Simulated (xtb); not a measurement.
# One shape, several levels: triplet C3H5OSi−

Aim: a comparison of 3 runs (GFN2-xTB, GFN0-xTB, GFN1-xTB) of triplet C3H5OSi−. 

The results are computed with xtb 6.7.1.

4 further runs of the same task are left out: 3 for a known fault of the program, 1 set aside as unsound or not needed.

**1. Starting point**

The species is C3H5OSi− (10 atoms), meant as a triplet with charge -1. As SMILES of the parent species, `[SiH2-]OC1C=C1`. The shape is that of a GFN2-xTB optimisation. This is one conformer, not always the lowest. That shape belongs to the parent species and isn't relaxed for this state.

Bond lengths: Si1–O2 1.754 Å, O2–C3 1.334 Å, C3–C4 1.507 Å, C3–C5 1.496 Å, C4–C5 1.312 Å, Si1–H6 1.516 Å, Si1–H7 1.496 Å, C3–H8 1.104 Å, C4–H9 1.068 Å, C5–H10 1.070 Å. Some angles: Si1–O2–C3 116.4°, O2–C3–C4 121.8°, O2–C3–C5 120.8°, C4–C3–C5 51.8°, C3–C4–C5 63.7°, C3–C5–C4 64.5°, O2–Si1–H6 100.0°, O2–Si1–H7 93.5°, O2–C3–H8 113.8°, C4–C3–H8 116.8°.

**2. Energy and gradient at GFN2-xTB (run 1)**

Input file input.xyz:

```xyz
10
C3H5OSi
Si    -0.839360    -1.227110    -1.651230
O      0.428970    -0.354560    -0.810890
C      0.332330    -0.300770     0.518430
C     -0.136880     0.941760     1.229920
C      1.145600     0.676540     1.306390
H     -1.944130    -0.190170    -1.609720
H     -0.260510    -0.950550    -3.002430
H      0.076640    -1.267450     0.985590
H     -0.914180     1.647200     1.427500
H      2.111520     1.025110     1.606440
```

Launch:

```console
$ xtb --chrg -1 -u 2 --json --grad -- input.xyz | tee run.log
```

The program printed:

```text
* xtb version 6.7.1
[...]
          :  # basis functions                  31          :
[...]
          :  # electrons                        28          :
[...]
          :  Hamiltonian                  GFN2-xTB          :
[...]
          :  net charge                         -1          :
          :  unpaired electrons                  2          :
[...]
   *** convergence criteria satisfied after 229 iterations ***
[...]
         ::                     SUMMARY                     ::
         :::::::::::::::::::::::::::::::::::::::::::::::::::::
         :: total energy             -14.721250285717 Eh    ::
         :: gradient norm              0.127344454146 Eh/a0 ::
         :: HOMO-LUMO gap              0.044988745046 eV    ::
         ::.................................................::
         :: SCC energy               -14.894380034394 Eh    ::
         :: -> isotropic ES            0.148675794474 Eh    ::
         :: -> anisotropic ES         -0.005850057474 Eh    ::
         :: -> anisotropic XC         -0.002857268959 Eh    ::
         :: -> dispersion             -0.007759266733 Eh    ::
         :: repulsion energy           0.173129748677 Eh    ::
         :: add. restraining           0.000000000000 Eh    ::
         :: total charge              -1.000000000000 e     ::
         :::::::::::::::::::::::::::::::::::::::::::::::::::::
[...]
        15        0.7048            0.0203181               0.5529 (HOMO)
        16        0.2952            0.0219714               0.5979 (LUMO)
[...]
     #   Z          covCN         q      C6AA      α(0)
     1  14 Si       2.689     0.249   186.460    29.989
     2   8 O        1.616    -0.494    22.781     6.442
     3   6 C        3.851     0.145    18.212     6.070
     4   6 C        2.884    -0.163    32.230     9.307
     5   6 C        2.885    -0.159    32.123     9.292
     6   1 H        0.899    -0.164     8.456     4.550
     7   1 H        0.908    -0.181     9.470     4.814
     8   1 H        0.923    -0.114     6.079     3.856
     9   1 H        0.927    -0.059     4.310     3.246
    10   1 H        0.927    -0.061     4.371     3.269
[...]
     #   Z sym  total        # sym  WBO       # sym  WBO       # sym  WBO
 ---------------------------------------------------------------------------
     1  14 Si   2.715 --     2 O    0.905     6 H    0.855     7 H    0.849
     2   8 O    2.099 --     3 C    1.032     1 Si   0.905
     3   6 C    3.892 --     2 O    1.032     5 C    0.953     8 H    0.951
                             4 C    0.941
     4   6 C    3.611 --     5 C    1.580     9 H    0.964     3 C    0.941
     5   6 C    3.631 --     4 C    1.580    10 H    0.963     3 C    0.953
     6   1 H    0.948 --     1 Si   0.855
     7   1 H    0.949 --     1 Si   0.849
     8   1 H    0.987 --     3 C    0.951
     9   1 H    0.996 --     4 C    0.964
    10   1 H    0.996 --     5 C    0.963
 ---------------------------------------------------------------------------
[...]
molecular dipole:
                 x           y           z       tot (Debye)
 q only:       -0.475      -0.469       0.316
   full:       -0.216       0.223       0.521       1.541
molecular quadrupole (traceless):
[...]
          | TOTAL ENERGY              -14.721250285717 Eh   |
          | GRADIENT NORM               0.127344454146 Eh/α |
          | HOMO-LUMO GAP               0.044988745046 eV   |
           -------------------------------------------------
[...]
```

Standard error:

```text
normal termination of xtb
```

It took 0.14 s on 1 thread of AMD EPYC 9R45 (Zen 5), shared host.

**3. Energy and gradient at GFN0-xTB (run 2)**

Input file xtb.inp:

```
$chrg -1
$spin 2
$end
```

Input file geom.xyz:

```xyz
10
start
Si    -0.839360    -1.227110    -1.651230
O      0.428970    -0.354560    -0.810890
C      0.332330    -0.300770     0.518430
C     -0.136880     0.941760     1.229920
C      1.145600     0.676540     1.306390
H     -1.944130    -0.190170    -1.609720
H     -0.260510    -0.950550    -3.002430
H      0.076640    -1.267450     0.985590
H     -0.914180     1.647200     1.427500
H      2.111520     1.025110     1.606440
```

Launch:

```console
$ xtb geom.xyz --gfn 0 --grad -I xtb.inp --json > out.txt 2> xtb.err
```

The program printed, shortened:

```text
* xtb version 6.7.1
[...]
          :  # basis functions                  36          :
[...]
          :  # electrons                        28          :
[...]
 Zeroth order Hamiltonian       ...        0 min,  0.000 sec ( 15.587%)
[...]
         ::                     SUMMARY                     ::
         :::::::::::::::::::::::::::::::::::::::::::::::::::::
         :: total energy             -15.374978191020 Eh    ::
         :: gradient norm              0.218515791982 Eh/a0 ::
         :: HOMO-LUMO gap              0.317144460413 eV    ::
         ::.................................................::
         :: H0 energy                -14.355196811409 Eh    ::
         :: repulsion energy           0.178405578458 Eh    ::
         :: electrostat energy        -1.184903483001 Eh    ::
         :: -> Gsolv                   0.000000000000 Eh    ::
         ::    -> Gsasa                0.000000000000 Eh    ::
         ::    -> Gshift               0.000000000000 Eh    ::
         :: dispersion energy         -0.003195577235 Eh    ::
         :: short-range corr.         -0.010087897833 Eh    ::
         :: add. restraining           0.000000000000 Eh    ::
         :: total charge              -1.000000000000 e     ::
         :::::::::::::::::::::::::::::::::::::::::::::::::::::
[...]
        15        0.9978           -0.2549518              -6.9376 (HOMO)
        16        0.0022           -0.2432970              -6.6204 (LUMO)
[...]
          | TOTAL ENERGY              -15.374978191020 Eh   |
          | GRADIENT NORM               0.218515791982 Eh/α |
          | HOMO-LUMO GAP               0.317144460413 eV   |
           -------------------------------------------------
[...]
```

Standard error:

```text
normal termination of xtb
```

Wall time 0.025 s (1 thread of AMD EPYC 9R45 (Zen 5), shared host).

**4. Energy and gradient at GFN1-xTB (run 3)**

Input file mol.xyz:

```xyz
10
C3H5OSi
Si    -0.83936    -1.22711    -1.65123
O      0.42897    -0.35456    -0.81089
C      0.33233    -0.30077     0.51843
C     -0.13688     0.94176     1.22992
C      1.14560     0.67654     1.30639
H     -1.94413    -0.19017    -1.60972
H     -0.26051    -0.95055    -3.00243
H      0.07664    -1.26745     0.98559
H     -0.91418     1.64720     1.42750
H      2.11152     1.02511     1.60644
```

Launch:

```console
$ xtb mol.xyz --gfn 1 --grad --json -c -1 --uhf 2 --parallel 1 > mol.out 2> xtb.err
```

The program printed:

```text
* xtb version 6.7.1
[...]
          :  # basis functions                  36          :
[...]
          :  # electrons                        28          :
[...]
          :  Hamiltonian                  GFN1-xTB          :
[...]
          :  net charge                         -1          :
          :  unpaired electrons                  2          :
[...]
   *** convergence criteria satisfied after 20 iterations ***
[...]
         ::                     SUMMARY                     ::
         :::::::::::::::::::::::::::::::::::::::::::::::::::::
         :: total energy             -15.578781971211 Eh    ::
         :: gradient norm              0.163715172964 Eh/a0 ::
         :: HOMO-LUMO gap              0.108492375698 eV    ::
         ::.................................................::
         :: SCC energy               -15.746891260743 Eh    ::
         :: -> electrostatic           0.132843683979 Eh    ::
         :: repulsion energy           0.171414181439 Eh    ::
         :: dispersion energy         -0.003304891906 Eh    ::
         :: halogen bond corr.         0.000000000000 Eh    ::
         :: add. restraining           0.000000000000 Eh    ::
         :: total charge              -0.999999999970 e     ::
         :::::::::::::::::::::::::::::::::::::::::::::::::::::
[...]
        15        0.8907           -0.0173556              -0.4723 (HOMO)
        16        0.1093           -0.0133686              -0.3638 (LUMO)
[...]
     #   Z sym  total        # sym  WBO       # sym  WBO       # sym  WBO
 ---------------------------------------------------------------------------
     1  14 Si   3.555 --     2 O    1.236     6 H    0.971     7 H    0.962
                             5 C    0.162     4 C    0.139
     2   8 O    2.293 --     1 Si   1.236     3 C    0.932
     3   6 C    3.860 --     5 C    0.959     8 H    0.953     4 C    0.934
                             2 O    0.932
     4   6 C    3.703 --     5 C    1.570     9 H    0.976     3 C    0.934
                             1 Si   0.139
     5   6 C    3.730 --     4 C    1.570    10 H    0.975     3 C    0.959
                             1 Si   0.162
     6   1 H    1.007 --     1 Si   0.971
     7   1 H    1.006 --     1 Si   0.962
     8   1 H    1.050 --     3 C    0.953
     9   1 H    1.003 --     4 C    0.976
[...]
          | TOTAL ENERGY              -15.578781971211 Eh   |
          | GRADIENT NORM               0.163715172964 Eh/α |
          | HOMO-LUMO GAP               0.108492375698 eV   |
           -------------------------------------------------
[...]
```

Standard error:

```text
normal termination of xtb
```

It took 0.029 s on 1 thread of AMD EPYC 9R45 (Zen 5), shared host.

**5. All runs side by side**

```tsv
run	level	energy (Eh)	HOMO energy (eV)	LUMO energy (eV)	dispersion energy (kJ/mol)	wall time
1	GFN2-xTB	-14.721250	0.55	0.60	-20.37	0.14 s
2	GFN0-xTB	-15.374978	-6.94	-6.62	-8.39	0.025 s
3	GFN1-xTB	-15.578782	-0.47	-0.36	-8.68	0.029 s
```

**6. What came out**

| quantity | value |
| --- | --- |
| run 3: total energy | -15.57878 Eh |
| run 3: HOMO energy (partly filled) | -0.47 eV |
| run 3: LUMO energy | -0.36 eV |
| run 3: dispersion energy | -8.68 kJ/mol |
| run 3: largest force on an atom | 4.344 eV/Å |

What this shows: Force-field and semi-empirical energies have zeros of their own, so their totals don't compare. All runs together took 0.19 s, the longest 0.14 s.
